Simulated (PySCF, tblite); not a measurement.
# C5H12GeO: geometry, infrared bands and NMR shifts

Aim: predict the infrared bands and NMR shifts of C5H12GeO (`C=C[C@@H](O)C[CH2][GeH3]`).

Computed with tblite 0.8.0 and PySCF 2.14.0, with density-fitted response routines of our own, on a single molecule in the gas phase. Atoms are numbered from 0 throughout.

## (1) The molecule as given

19 atoms, charge 0, multiplicity 1; geometry from: force field or distance geometry start.

Bonds of the start (Å): C0–C1 1.33, C1–C2 1.52, C2–O3 1.39, C2–C4 1.48, C4–C5 1.51, C5–Ge6 1.94, C0–H7 1.09, C0–H8 1.10, C1–H9 1.08, C2–H10 1.10, O3–H11 1.01, C4–H12 1.10, C4–H13 1.12, C5–H14 1.12, C5–H15 1.11, Ge6–H16 1.55, Ge6–H17 1.55, Ge6–H18 1.56.

## (2) Geometry optimisation with GFN2-xTB

Job settings and geometry (Å):

```
{"job": {"kind": "relax", "xc": "GFN2-xTB", "basis": "xTB"}, "charge": 0, "multiplicity": 1}
C     -2.726800     0.941400     0.337700
C     -2.032500     0.258000    -0.570000
C     -0.516300     0.292400    -0.586900
O     -0.147600     1.058500     0.513000
C      0.096600    -1.056500    -0.604600
C      1.595400    -0.867800    -0.643600
Ge     2.229800     0.107600     0.909600
H     -2.269000     1.577200     1.099300
H     -3.824300     0.882200     0.327000
H     -2.556300    -0.361100    -1.290300
H     -0.245200     0.879600    -1.476100
H     -0.515400     0.567700     1.316300
H     -0.245600    -1.682400    -1.446400
H     -0.168200    -1.568300     0.351300
H      1.824400    -0.220800    -1.527900
H      2.138100    -1.824300    -0.758700
H      1.518100    -0.354200     2.202100
H      2.100900     1.641900     0.744800
H      3.734100    -0.262000     1.096000
```

On the command line:

```console
$ OMP_NUM_THREADS=1 python probes_run.py task.json out
```

This one command runs all jobs of the session in turn.

What it wrote:

```text
step      E/eV     max force
  0    -619.19224    2.460
  1    -619.38749    0.733
  2    -619.43834    0.567
  3    -619.47392    0.499
  4    -619.49779    0.599
  5    -619.52135    0.435
  6    -619.54140    0.393
  7    -619.55837    0.362
  8    -619.57417    0.332
  9    -619.58766    0.323
 10    -619.59769    0.227
 11    -619.60434    0.218
 12    -619.61032    0.212
 13    -619.61638    0.188
 14    -619.62210    0.190
 15    -619.62725    0.151
 16    -619.63190    0.178
 17    -619.63657    0.185
 18    -619.64137    0.182
 19    -619.64536    0.146
 20    -619.64830    0.122
 21    -619.65098    0.134
 22    -619.65381    0.144
 23    -619.65636    0.135
 24    -619.65806    0.083
 25    -619.65902    0.074
 26    -619.65975    0.085
 27    -619.66051    0.070
 28    -619.66130    0.073
 29    -619.66207    0.059
 30    -619.66281    0.081
 31    -619.66350    0.067
 32    -619.66403    0.059
 33    -619.66439    0.043
 34    -619.66465    0.049
 35    -619.66488    0.041
 36    -619.66508    0.041
 37    -619.66524    0.027
 38    -619.66538    0.030
 39    -619.66549    0.028
 40    -619.66558    0.028
 41    -619.66564    0.021
 42    -619.66570    0.020
 43    -619.66577    0.019
 44    -619.66585    0.024
 45    -619.66595    0.028
 46    -619.66605    0.030
 47    -619.66617    0.028
 48    -619.66632    0.030
 49    -619.66649    0.033
 50    -619.66667    0.035
 51    -619.66684    0.034
 52    -619.66701    0.028
 53    -619.66716    0.034
 54    -619.66727    0.025
 55    -619.66738    0.025
 56    -619.66751    0.028
 57    -619.66767    0.039
 58    -619.66788    0.041
 59    -619.66812    0.041
 60    -619.66837    0.039
 61    -619.66865    0.038
 62    -619.66898    0.045
 63    -619.66929    0.037
 64    -619.66952    0.031
 65    -619.66970    0.032
 66    -619.66992    0.041
 67    -619.67020    0.047
 68    -619.67045    0.034
 69    -619.67060    0.022
 70    -619.67068    0.033
 71    -619.67075    0.026
 72    -619.67082    0.020
 73    -619.67091    0.016
 74    -619.67096    0.016
 75    -619.67104    0.019
 76    -619.67112    0.019
 77    -619.67121    0.022
 78    -619.67131    0.025
 79    -619.67144    0.026
 80    -619.67154    0.023
 81    -619.67162    0.017
 82    -619.67166    0.017
 83    -619.67169    0.015
 84    -619.67173    0.017
 85    -619.67177    0.017
 86    -619.67182    0.017
 87    -619.67186    0.014
 88    -619.67190    0.015
 89    -619.67193    0.014
 90    -619.67197    0.016
 91    -619.67203    0.019
 92    -619.67208    0.013
 93    -619.67210    0.009
```

Relaxation path: (not every step is listed)

| step | energy from step 0 (eV) | largest force (eV/Å) |
| --- | --- | --- |
| 0 | 0.0000 | 2.4605 |
| 1 | -0.1952 | 0.7327 |
| 2 | -0.2461 | 0.5671 |
| 3 | -0.2817 | 0.4988 |
| 4 | -0.3056 | 0.5989 |
| 5 | -0.3291 | 0.4353 |
| 6 | -0.3492 | 0.3928 |
| 7 | -0.3661 | 0.3617 |
| 8 | -0.3819 | 0.3320 |
| 16 | -0.4397 | 0.1779 |
| 24 | -0.4658 | 0.0831 |
| 32 | -0.4718 | 0.0592 |
| 40 | -0.4733 | 0.0282 |
| 48 | -0.4741 | 0.0304 |
| 56 | -0.4753 | 0.0277 |
| 64 | -0.4773 | 0.0310 |
| 72 | -0.4786 | 0.0198 |
| 80 | -0.4793 | 0.0226 |
| 88 | -0.4797 | 0.0153 |
| 89 | -0.4797 | 0.0139 |
| 90 | -0.4797 | 0.0162 |
| 91 | -0.4798 | 0.0190 |
| 92 | -0.4798 | 0.0134 |
| 93 | -0.4799 | 0.0092 |

Close pairs (by a distance rule), those that changed most:

| bond | before (Å) | after (Å) | change (Å) |
| --- | --- | --- | --- |
| Ge6–H17 | 1.548 | 1.488 | -0.061 |
| C2–C4 | 1.482 | 1.536 | +0.054 |
| Ge6–H16 | 1.546 | 1.496 | -0.050 |
| Ge6–H18 | 1.560 | 1.512 | -0.048 |
| O3–H11 | 1.011 | 0.964 | -0.047 |
| C5–Ge6 | 1.941 | 1.983 | +0.042 |
| C5–H14 | 1.119 | 1.092 | -0.027 |
| C0–H8 | 1.099 | 1.076 | -0.023 |

The end geometry stands in the next job.

## (3) Infrared spectrum with GFN2-xTB

Job settings and geometry (Å):

```
{"job": {"kind": "ir", "xc": "GFN2-xTB", "basis": "xTB"}, "charge": 0, "multiplicity": 1}
C     -2.929271     0.831535     0.256788
C     -2.062011     0.325543    -0.600209
C     -0.566476     0.399419    -0.475156
O     -0.132697     1.042312     0.700514
C      0.055923    -1.002136    -0.559855
C      1.573616    -0.921564    -0.602073
Ge     2.407677     0.138363     0.851462
H     -2.625073     1.387857     1.128704
H     -3.990484     0.732148     0.108602
H     -2.403677    -0.205259    -1.478155
H     -0.167646     1.007327    -1.297821
H     -0.614836     0.661720     1.443322
H     -0.323848    -1.517114    -1.445530
H     -0.260758    -1.567996     0.321544
H      1.887962    -0.497949    -1.558181
H      1.984353    -1.932324    -0.556314
H      1.868658    -0.196710     2.206515
H      2.431557     1.613063     0.657911
H      3.857228    -0.288984     0.890472
```

What it wrote:

```text
mode    cm-1     km/mol
  1      47.3      0.42
  2      70.4      0.12
  3     113.0      7.26
  4     191.6      6.93
  5     233.2      2.02
  6     278.6      0.66
  7     299.4     47.68
  8     374.3      0.92
  9     407.4     86.29
 10     455.2     27.78
 11     486.5     58.86
 12     531.8     63.76
 13     572.4      4.39
 14     595.7     76.87
 15     657.2      3.53
 16     765.8    163.68
 17     785.4    323.09
 18     866.8    165.66
 19     888.9     24.77
 20     903.7     12.14
 21     908.2    119.05
 22     943.1      5.17
 23    1004.7     24.28
 24    1013.9      5.48
 25    1025.0     23.45
 26    1074.1      0.58
 27    1108.8     58.20
 28    1127.4     21.44
 29    1169.7     14.81
 30    1222.7     11.85
 31    1250.9      3.75
 32    1277.2      0.77
 33    1298.2      1.26
 34    1330.6     37.50
 35    1342.1     29.23
 36    1414.4      0.63
 37    1463.2      1.02
 38    1484.4      0.37
 39    1712.3     10.29
 40    1925.6    360.81
 41    2021.7    419.61
 42    2103.4    413.78
 43    2907.0     20.81
 44    2943.9     10.02
 45    2953.6    100.26
 46    2961.0     44.24
 47    2968.1     51.38
 48    3067.3     29.60
 49    3100.2     19.41
 50    3129.9     42.07
 51    3527.2     17.24
```

The strongest bands and the atoms that carry them (share of the mass-weighted mode):

| cm⁻¹ | km/mol | atoms |
| --- | --- | --- |
| 766 | 163.7 | C5 24 %, H15 24 %, H14 19 %, H17 13 % |
| 785 | 323.1 | H16 41 %, H17 29 %, H18 19 % |
| 867 | 165.7 | H16 40 %, H17 29 %, H18 26 % |
| 908 | 119.0 | H18 45 %, H17 29 %, H16 19 % |
| 1926 | 360.8 | H18 85 %, H16 11 % |
| 2022 | 419.6 | H16 76 %, H18 13 % |
| 2103 | 413.8 | H17 86 %, H16 12 % |
| 2954 | 100.3 | H13 32 %, H15 30 %, H14 17 %, H12 12 % |

## (4) NMR shieldings: PBE0/pcSseg-1

The job, as its differences from that of step 3:

```diff
@@ -1,2 +1,2 @@
-{"job": {"kind": "ir", "xc": "GFN2-xTB", "basis": "xTB"}, "charge": 0, "multiplicity": 1}
+{"job": {"kind": "nmr", "xc": "PBE0", "basis": "pcSseg-1"}, "charge": 0, "multiplicity": 1}
 C     -2.929271     0.831535     0.256788
```

With the program's defaults for keys left out, this is: GIAO PBE0/pcSseg-1 NMR shielding, non-relativistic, gas phase.

What it wrote:

```text
coarse grid: 68160 points
cycle   1  E = -2348.9834896742  dE =  4.055e-02  |g| = 1.042e+00  |ddm| = 3.856e+00
cycle   2  E = -2348.9085915744  dE =  7.490e-02  |g| = 1.182e+00  |ddm| = 1.365e+00
cycle   3  E = -2349.0967029461  dE = -1.881e-01  |g| = 1.734e-01  |ddm| = 9.247e-01
cycle   4  E = -2349.1015675561  dE = -4.865e-03  |g| = 6.105e-02  |ddm| = 1.518e-01
cycle   5  E = -2349.1021124967  dE = -5.449e-04  |g| = 1.206e-02  |ddm| = 5.125e-02
cycle   6  E = -2349.1021418926  dE = -2.940e-05  |g| = 4.929e-03  |ddm| = 1.324e-02
cycle   7  E = -2349.1021478065  dE = -5.914e-06  |g| = 8.874e-04  |ddm| = 4.566e-03
final grid: 144752 points
cycle   8  E = -2349.1021446009  dE =  9.765e-08  |g| = 1.344e-03  |ddm| = 3.053e-03
cycle   9  E = -2349.1021439315  dE =  6.694e-07  |g| = 2.148e-03  |ddm| = 2.822e-03
cycle  10  E = -2349.1021450117  dE = -1.080e-06  |g| = 1.640e-04  |ddm| = 1.717e-03
cycle  11  E = -2349.1021450172  dE = -5.478e-09  |g| = 2.559e-05  |ddm| = 1.387e-04
cycle  12  E = -2349.1021450173  dE = -1.164e-10  |g| = 7.442e-06  |ddm| = 2.771e-05
converged SCF energy = -2349.1021450173

GIAO shielding tensors (ppm)
atom      isotropic    diamagn.    paramagn.     s11        s22        s33       span
  0 C       71.149     253.783    -182.634    -41.784     76.562    178.668    220.452
  1 C       35.015     257.764    -222.748    -86.607     46.935    144.718    231.325
  2 C      108.376     244.297    -135.921     85.602    112.821    126.706     41.104
  3 O      270.962     393.761    -122.799    221.268    249.912    341.706    120.438
  4 C      146.438     250.498    -104.060    137.874    142.153    159.288     21.414
  5 C      175.250     249.239     -73.990    163.768    170.169    191.811     28.043
  6 Ge    1560.497    2753.411   -1192.915   1489.861   1511.128   1680.501    190.640
  7 H       26.317      32.124      -5.807     22.834     24.619     31.499      8.665
  8 H       26.282      27.710      -1.428     23.786     25.054     30.006      6.220
  9 H       25.358      31.074      -5.715     22.667     24.413     28.995      6.328
 10 H       27.672      31.742      -4.070     25.114     25.864     32.040      6.926
 11 H       31.678      36.510      -4.832     24.370     28.729     41.935     17.565
 12 H       29.674      32.289      -2.614     24.036     29.031     35.956     11.920
 13 H       30.814      33.228      -2.414     27.145     29.939     35.358      8.213
 14 H       30.692      30.694      -0.003     25.508     28.783     37.784     12.277
 15 H       30.511      29.875       0.636     24.525     28.794     38.213     13.689
 16 H       28.186      29.693      -1.507     21.226     24.724     38.607     17.380
 17 H       27.676      29.183      -1.507     20.410     24.148     38.469     18.059
 18 H       28.136      28.351      -0.215     20.965     22.549     40.895     19.930
```

Run time: 52 s. Hardware: 1 thread of Arm Neoverse V1, shared host; peak memory 0.89 GiB.

The references, computed at this level on geometries of the same kind, shield at (ppm): ¹H TMS 31.72, ¹³C TMS 186.9, ¹⁷O H2O 336.1, ⁷³Ge GeMe4 1331. Their shielding less the atom's gives the shift. The references are single molecules in the gas phase, so shifts against H2O, NH3, PH3, H3PO4 or CFCl3 are not on the usual liquid scales and can be off by tens of ppm. Atoms listed in one row are averaged.

| atoms | environment | σ (ppm) | δ (ppm) |
| --- | --- | --- | --- |
| C1 | alkene CH | 35.0 | 151.9 |
| C0 | terminal =CH2 carbon | 71.1 | 115.8 |
| C2 | allylic sp3 CH bonded to O | 108.4 | 78.5 |
| C4 | sp3 CH2 | 146.4 | 40.5 |
| C5 | sp3 CH2 bonded to Ge | 175.2 | 11.7 |
| H9 | hydrogen on an alkene CH | 25.36 | 6.36 |
| H8 | hydrogen on a terminal =CH2 carbon | 26.28 | 5.43 |
| H7 | hydrogen on a terminal =CH2 carbon | 26.32 | 5.40 |
| H10 | hydrogen on an allylic sp3 CH bonded to O | 27.67 | 4.04 |
| H16, H17, H18 | hydrogen on a germanium bonded to C | 28.00 | 3.72 |
| H12 | hydrogen on an sp3 CH2 | 29.67 | 2.04 |
| H15 | hydrogen on an sp3 CH2 bonded to Ge | 30.51 | 1.21 |
| H14 | hydrogen on an sp3 CH2 bonded to Ge | 30.69 | 1.03 |
| H13 | hydrogen on an sp3 CH2 | 30.81 | 0.90 |
| H11 | hydrogen on an alcohol oxygen | 31.68 | 0.04 |
| O3 | alcohol oxygen | 271.0 | 65.1 |
| Ge6 | germanium bonded to C, 3 H | 1560 | -230 |

The run also stored atomic charges by several schemes (e):

| atoms | Mulliken | IAO | Hirshfeld | ESP fit |
| --- | --- | --- | --- | --- |
| C0 | -0.15 | -0.33 | -0.11 | -0.34 |
| C1 | -0.22 | -0.15 | -0.04 | -0.37 |
| C2 | 0.09 | 0.08 | 0.05 | 0.41 |
| O3 | -0.45 | -0.52 | -0.17 | -0.59 |
| C4 | -0.19 | -0.26 | -0.08 | -0.26 |
| C5 | -0.49 | -0.50 | -0.15 | -0.15 |
| Ge6 | 0.27 | 0.48 | 0.27 | 0.28 |

Mayer bond orders: C0–C1 1.99, C1–C2 1.02, C2–O3 0.91, C2–C4 0.97, C4–C5 1.04, C5–Ge6 0.92.

Orbitals, density, ELF and potential are computed afterwards from the orbital file.

Frontier orbitals at PBE0/pcSseg-1, with the share of their density that lies nearest to each atom:

| orbital | energy (eV) | lies on |
| --- | --- | --- |
| HOMO | -7.70 | C0 24 %; C1 19 %; O3 14 % |
| LUMO | 0.09 | C0, C1 about 30 % each; H7, H8, H9 about 9 % each |

ELF in a plane through or near 8 of the atoms.

Ten even steps from ' ' (0.00) to '@' (1.00):
```
                                                        
                                                        
                                                        
                                                        
                  ..                --**==              
        ........::--::    ..--==..  @@@@@@--            
      ::##%%++::::::--....**####==  @@@@@@--            
      ##@@@@@@::++**....::%%**##--  %%@@%%++****..      
    ..%%@@@@@@::****......####==    ++::--@@@@@@**      
      %%@@@@@@--::::----  ..========%%++..@@@@@@##      
      ::%%@@**::==%%%%**==**%%**##**::##==##@@@@--      
        ....    ==**..++%%==%%**++++++**..  --::        
              ..++**::==%%::++--  ++@@@@++              
              --**##**====@@@@**  --@@@@@@              
              ..==++--..::@@@@@@..  %%@@##              
                          @@@@@@                        
                          ++##--                        
                                                        
                                                        
                                                        
```
The map spans 13.3 Å across and 9.4 Å up, centred on the molecule. Atoms in the plane (x, y in Å): C0 (3.0, 0.6), C4 (-0.2, -1.1), C5 (-1.7, -1.0), Ge6 (-2.4, 0.9), H7 (2.7, 1.6), H8 (4.0, 0.3), H12 (0.2, -2.1), H18 (-3.9, 0.7).

log10 of the density (e/Å³) in the same plane.

Ten even steps from ' ' (-4.0) to '@' (2.1):
```
                                                        
                                                        
              ............                              
          ....::::::::::..............::....            
        ..::::----------::------::::------::..          
    ....::----====++========++++==--==++++--::..        
    ..::--====++++**++====******++==++****==--::..      
    ::--==++****%%%%**++++**##**++==******++++--::..    
    ::--==******@@@@**++++******++++**##%%****==--::    
    ::--==++******##**++==++****++****####****==--::    
    ..::--====++++******++**********##****++++==--..    
    ....::----==++**%%******************++====--::..    
      ....::--==++**%%****##**++++++****++--::::..      
          ..::==++****++++****++====++++==--..          
          ..::--==++++==++****++==--====--::..          
            ..::----------==++==--::::::::..            
              ..::::::::::------::......                
                  ........::::....                      
                                                        
                                                        
```
The map spans 13.3 Å across and 9.4 Å up, centred on the molecule. Atoms in the plane (x, y in Å): C0 (3.0, 0.6), C4 (-0.2, -1.1), C5 (-1.7, -1.0), Ge6 (-2.4, 0.9), H7 (2.7, 1.6), H8 (4.0, 0.3), H12 (0.2, -2.1), H18 (-3.9, 0.7).

On the surface of density 0.002 e/bohr³ the electrostatic potential runs from -1.28 V near O3 to 1.82 V near H11.

## (5) Summary of results

```
                                                              quantity                                                           value
                             strongest single infrared mode (GFN2-xTB)                                           2022 cm⁻¹, 420 km/mol
                                          zero-point energy (GFN2-xTB)                                                   94.8 kcal/mol
                                ¹³C shifts against TMS (PBE0/pcSseg-1)                              151.9, 115.8, 78.5, 40.5, 11.7 ppm
¹H shifts against TMS (PBE0/pcSseg-1, means over atoms taken as alike)  6.36, 5.43, 5.40, 4.04, 3.72, 2.04, 1.21, 1.03, 0.90, 0.04 ppm
                                ¹⁷O shifts against H2O (PBE0/pcSseg-1)                                                        65.1 ppm
                             ⁷³Ge shifts against GeMe4 (PBE0/pcSseg-1)                                                        -230 ppm
                                 surface potential, least and greatest                                              -1.28 V and 1.82 V
```

Over 93 steps the energy fell by 0.480 eV; of the close pairs, Ge6–H17 changed most, 1.548 to 1.488 Å. All 51 modes are real, so the xTB geometry is a minimum. The strongest single mode, at 2022 cm⁻¹, moves mainly H16. GFN2-xTB is a fitted tight-binding method: band positions and strengths are rough. Its intensities can rank the bands wrongly. C1 (alkene CH) lies farthest downfield among carbon, at 151.9 ppm; as expected for a trigonal carbon in a double bond. H9 (hydrogen on an alkene CH) lies farthest downfield among hydrogen, at 6.36 ppm; olefinic region. Spin-orbit coupling is left out, which matters for shieldings and couplings at and beside the heavy atoms.
